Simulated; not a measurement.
# AlPF: the cost of one run

Method: DFT PBE+D3(BJ), scalar-relativistic, plane waves, PAW.

13 further runs of the same task are left out: 13 set aside as unsound or not needed.

## (1) The starting structure

It takes space group P3m1 (No. 156, trigonal). The conventional cell has a = 3.927 Å, b = 3.927 Å, c = 17.002 Å, α = 90.00°, β = 90.00°, γ = 120.00°. Around Al (site symmetry 3m) lie 1 F at 1.37 Å. P (site symmetry 3m) is surrounded by 3 Al at 2.27 Å. F (site symmetry 3m) has 1 Al at 1.37 Å as nearest neighbours.

Coordinates:

```cif
data_structure
_symmetry_space_group_name_H-M 'P3m1'
_symmetry_Int_Tables_number 156
_cell_length_a 3.9269
_cell_length_b 3.9269
_cell_length_c 17.0018
_cell_angle_alpha 90.000
_cell_angle_beta 90.000
_cell_angle_gamma 120.000
_cell_volume 227.05
loop_
_atom_site_label
_atom_site_type_symbol
_atom_site_symmetry_multiplicity
_atom_site_Wyckoff_symbol
_atom_site_fract_x
_atom_site_fract_y
_atom_site_fract_z
_atom_site_occupancy
Al1 Al 1 b 0.33333 0.66667 0.23527 1
P1 P 1 c 0.66667 0.33333 0.23537 1
F1 F 1 b 0.33333 0.66667 0.31585 1
```

This is the geometry of the first run shown, built on a cell relaxed beforehand with the same method.

## (2) Plan of the line

Atoms count from 1 in the order of the input.

F is moved along a line over the surface and along the normal, above a rigid substrate.

First coordinate, position of F3 along the long diagonal of the hexagonal surface cell, from above Al1: 9 values from 0.00 to 6.05 Å, periodic. Second coordinate, height of F3 above the plane of Al1: 8 values from −0.30 to 3.53 Å.

Nothing else is relaxed. Points are written as (first, second).

## (3) The run at (0.00 Å, 1.37 Å)

The cell repeats along c, and a dipole correction in the vacuum removes the field between the copies.

Contents of input.yaml:

```yaml
crystal:
  lattice:
    - [3.9268568308, 0.0, 0.0]
    - [-1.9634284154, 3.4007577725, 0.0]
    - [0.0, 0.0, 17.0017745678]
  atoms:
    - { symbol: Al, position: [0.3333333333, 0.6666666667, 0.2352695587] }
    - { symbol: P, position: [0.6666666667, 0.3333333333, 0.2353739342] }
    - { symbol: F, position: [0.3333333333, 0.6666666667, 0.3158493826], spin: 1.0 }
basis:
  ecutwfc: 420
kpoints:
  mp_grid: { grid: [9, 9, 1] }
hamiltonian:
  xc: pbe
  dispersion: d3bj
scf:
  occupations: { method: gaussian, width: 0.05 }
output:
  forces: true
  eigenvalues: true
  populations: true
magnetization:
  spin_polarized: true
efield:
  axis: 3
  dipole_correction: true
  ramp_width: 0.04
```

Started as:

```bash
> dft run input.yaml --threads 1 --pin off --max-ram 3072MiB --backend cpu --events-out ev --progress --plain --runs-dir out
```

**Question.** How long does this run take on 1 thread of Arm Neoverse V2, shared host, and how much memory does it need?

About 13 s, with a peak of 0.41 GiB.
